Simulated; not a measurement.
**GeP+ (triplet): inputs that go wrong**

2 inputs are run for GeP+ (triplet) as typed; the log has to tell whether the result can be used and what must change.

The runs use an electronic-structure code, Gaussian basis; the settings change from run to run.

16 further runs of the same task are left out: 8 that didn't finish, 8 set aside as unsound or not needed.

## (1) The geometry

The geometry is a PBE0/def2-TZVP stationary point (not a proven minimum) of the parent state, kept for this charge and spin. No spin-orbit coupling is included. The filled d shell of Ge may be among the frozen orbitals whatever the setting's name suggests; the logs give the count.

2 atoms, charge 1, spin multiplicity 3.

Atoms are counted from 1 here; the program's logs count them from 0.

Bond lengths: Ge1–P2 2.428 Å.

## (2) Attempt 1

File in.yaml:

```yaml
crystal:
  periodic: [false, false, false]
  atoms:
    - {symbol: Ge, position_ang: [0.000000, 0.000000, 0.000000]}
    - {symbol: P, position_ang: [0.000000, 0.000000, 2.427700]}
basis:
  gaussian: {orbitals: cc-pVDZ}
total_charge: 1
magnetization: {spin_polarized: false, initial_magnetization: 2}
correlation: {method: sc_nevpt2, electrons: valence, active_space: {window: {electrons: 4, orbitals: 4}, states: [{multiplicity: 3, weights: [1, 1]}], root: 5}}
```

Run with:

```bash
$ dft run in.yaml --threads 1 --pin off --events-out ev --progress --plain --max-ram 2393MiB
```

Output:

```text
Error: the active space averages no state 5, counted from zero
```

Wall time 0.03 s (1 thread of Arm Neoverse V2, shared host).

Diagnosis: The run was refused. The root asked for lies beyond the states averaged. Cure: average more states or name a lower root.

## (3) Attempt 2

File in.yaml:

```yaml
crystal:
  periodic: [false, false, false]
  atoms:
    - {symbol: Ge, position_ang: [0.000000, 0.000000, 0.000000]}
    - {symbol: P, position_ang: [0.000000, 0.000000, 2.427700]}
basis:
  gaussian: {orbitals: cc-pVDZ}
total_charge: 1
magnetization: {spin_polarized: false, initial_magnetization: 2}
correlation: {method: fic_mrcisd_q, electrons: valence}
scf: {lower_state_search: off}
```

The command is unchanged.

Output:

```text
Error: this correlation method needs an active space: name one as the reference
```

It took 0.03 s on 1 thread of Arm Neoverse V2, shared host.

What is wrong: The run was refused. This method needs an active space and has none. Fix: add an active_space block.

## (4) How the runs ended

```csv
attempt,level,ended,cause,time
1,"NEVPT2(4,4)/cc-pVDZ",refused,the root asked for lies beyond the states averaged,0.03 s
2,'fic_mrcisd_q'/cc-pVDZ,refused,this method needs an active space and has none,0.03 s
```

2 refused.
